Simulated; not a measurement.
# CH6NPSi (SMILES C1NP[SiH2]1): B3LYP/6-31G(d) (Cartesian functions)

Aim: the vertical singlet–triplet gap of CH6NPSi at B3LYP/6-31G* (Cartesian functions), from 2 runs. 

The calculation is run with an electronic-structure code.

102 further runs of the same task are left out: 102 set aside as unsound or not needed. Runs told in other sessions of the task aren't counted.

### 1 The molecule

The species is CH6NPSi (10 atoms), meant as a singlet with charge 0. As SMILES, `C1NP[SiH2]1`. The coordinates come from a PBE0-D4/def2-TZVP relaxation.

Bond lengths: C1–N2 1.466 Å, N2–P3 1.737 Å, C1–Si4 1.900 Å, P3–Si4 2.263 Å, C1–H5 1.094 Å, C1–H6 1.100 Å, N2–H7 1.012 Å, P3–H8 1.446 Å, Si4–H9 1.486 Å, Si4–H10 1.487 Å. Some angles: C1–N2–P3 108.8°, N2–C1–Si4 91.6°, N2–P3–Si4 73.5°, C1–Si4–P3 77.1°, C1–N2–H7 117.6°, P3–N2–H7 119.0°, N2–C1–H5 113.0°, N2–C1–H6 113.4°, Si4–C1–H5 118.7°, Si4–C1–H6 110.6°.

### 2 The energy at B3LYP/6-31G(d) (Cartesian functions)

The input, in.yaml:

```yaml
crystal:
  periodic: [false, false, false]
  atoms:
    - {symbol: C, position_ang: [-0.518900, 0.753700, -0.280300]}
    - {symbol: "N", position_ang: [0.388700, 0.867200, 0.865200]}
    - {symbol: P, position_ang: [0.973900, -0.716000, 1.275900]}
    - {symbol: Si, position_ang: [0.382300, -0.797300, -0.907400]}
    - {symbol: H, position_ang: [-0.525900, 1.647300, -0.910700]}
    - {symbol: H, position_ang: [-1.554200, 0.512400, 0.003600]}
    - {symbol: H, position_ang: [0.126500, 1.500500, 1.609100]}
    - {symbol: H, position_ang: [-0.253100, -1.393600, 1.631500]}
    - {symbol: H, position_ang: [1.493100, -0.499900, -1.848100]}
    - {symbol: H, position_ang: [-0.429200, -1.925500, -1.435800]}
basis:
  gaussian:
    orbitals: "6-31G*"
accuracy: high
output: {orbitals: {seedname: orbitals}}
hamiltonian:
  xc: {name: B3LYP}
total_charge: 0
```

Started as:

```sh
$ dft run in.yaml --threads 1 --pin off --max-ram 3480MiB --events-out events.jsonl --progress --plain --runs-dir runs
```

The program printed:

```text
Warning: RAYON_NUM_THREADS=1 ignored (pool sized by the plan → 1); use --threads N
Functional definition: B3LYP
  name "B3LYP"
  parameter a0 = 0.2
  parameter ax = 0.72
  parameter ac = 0.81
  exchange = (1 - a0 - ax)*slater_x + ax*b88_x + a0*exact_x
  correlation = (1 - ac)*vwn_rpa_c + ac*lyp_c
1869 factors; integrals over basis functions are off by at most 4.1e-9 eV
mean field evaluation 1: about -19784.1093 eV, gradient 5.2e1 eV
mean field evaluation 2: about -19769.7432 eV, gradient 9.2e1 eV
mean field evaluation 4: about -19790.0045 eV, gradient 5.2e0 eV
mean field evaluation 8: about -19790.2457 eV, gradient 2.0e-1 eV
mean field evaluation 16: about -19790.2459 eV, gradient 6.0e-5 eV
mean field -19790.24588113 eV, -727.2781218209 hartree, gradient 3.2e-8 eV, S^2 0.000000; 0 other end points of the search recorded, 0 dependent functions left out
reference -19790.24592063 eV, -727.2781232725 hartree; 24, 24 occupied and 56, 56 virtual orbitals, 1869 factors
Total energy: -19790.24592063 eV, -727.2781232725 hartree
```

Run time: 8.7 s. Hardware: 1 thread of Arm Neoverse V2, shared host; peak memory 0.27 GiB.

### 3 The triplet at the same level

The input, job.yaml:

```yaml
crystal:
  periodic: [false, false, false]
  atoms:
    - symbol: C
      position_ang: [-0.518900, 0.753700, -0.280300]
    - symbol: N
      position_ang: [0.388700, 0.867200, 0.865200]
    - symbol: P
      position_ang: [0.973900, -0.716000, 1.275900]
    - symbol: Si
      position_ang: [0.382300, -0.797300, -0.907400]
    - symbol: H
      position_ang: [-0.525900, 1.647300, -0.910700]
    - symbol: H
      position_ang: [-1.554200, 0.512400, 0.003600]
    - symbol: H
      position_ang: [0.126500, 1.500500, 1.609100]
    - symbol: H
      position_ang: [-0.253100, -1.393600, 1.631500]
    - symbol: H
      position_ang: [1.493100, -0.499900, -1.848100]
    - symbol: H
      position_ang: [-0.429200, -1.925500, -1.435800]
basis:
  gaussian: {orbitals: "6-31G*"}
magnetization: {spin_polarized: true, initial_magnetization: 2}
hamiltonian: {xc: {name: B3LYP}}
accuracy: high
output: {orbitals: {seedname: orbitals}}
```

Started as:

```sh
$ dft run job.yaml --threads 1 --pin off --max-ram 3480MiB --events-out events.jsonl --progress --plain --runs-dir runs
```

The program printed:

```text
Warning: RAYON_NUM_THREADS=1 ignored (pool sized by the plan → 1); use --threads N
[... 7 set-up lines as earlier in the session ...]
1869 factors; integrals over basis functions are off by at most 4.1e-9 eV
mean field evaluation 1: about -19778.2880 eV, gradient 4.0e1 eV
mean field evaluation 2: about -19744.2755 eV, gradient 8.7e1 eV
mean field evaluation 4: about -19785.2791 eV, gradient 9.5e0 eV
mean field evaluation 8: about -19785.8852 eV, gradient 8.3e-1 eV
mean field evaluation 16: about -19785.8909 eV, gradient 7.7e-3 eV
mean field evaluation 32: about -19785.8909 eV, gradient 3.1e-7 eV
mean field -19785.89092450 eV, -727.1180801170 hartree, gradient 5.1e-8 eV, S^2 2.006189; 4 other end points of the search recorded, 0 dependent functions left out
reference -19785.89096446 eV, -727.1180815855 hartree; 25, 23 occupied and 55, 57 virtual orbitals, 1869 factors
Total energy: -19785.89096446 eV, -727.1180815855 hartree
```

It took 23 s on 1 thread of Arm Neoverse V2, shared host; peak memory 0.4 GiB.

### 4 Summary of results

At B3LYP/6-31G* (Cartesian functions):

```
                                        quantity          value
                           singlet: total energy  -727.27812 Eh
                            singlet: HOMO energy       -6.19 eV
                            singlet: LUMO energy       -0.31 eV
                          singlet: HOMO–LUMO gap        5.89 eV
                           triplet: total energy  -727.11808 Eh
     triplet: HOMO energy (highest over α and β)       -2.14 eV
                                   triplet: ⟨S²⟩          2.006
vertical energy of the triplet above the singlet       4.355 eV
```

At this shape the triplet lies 4.35 eV (100 kcal/mol) above the singlet.
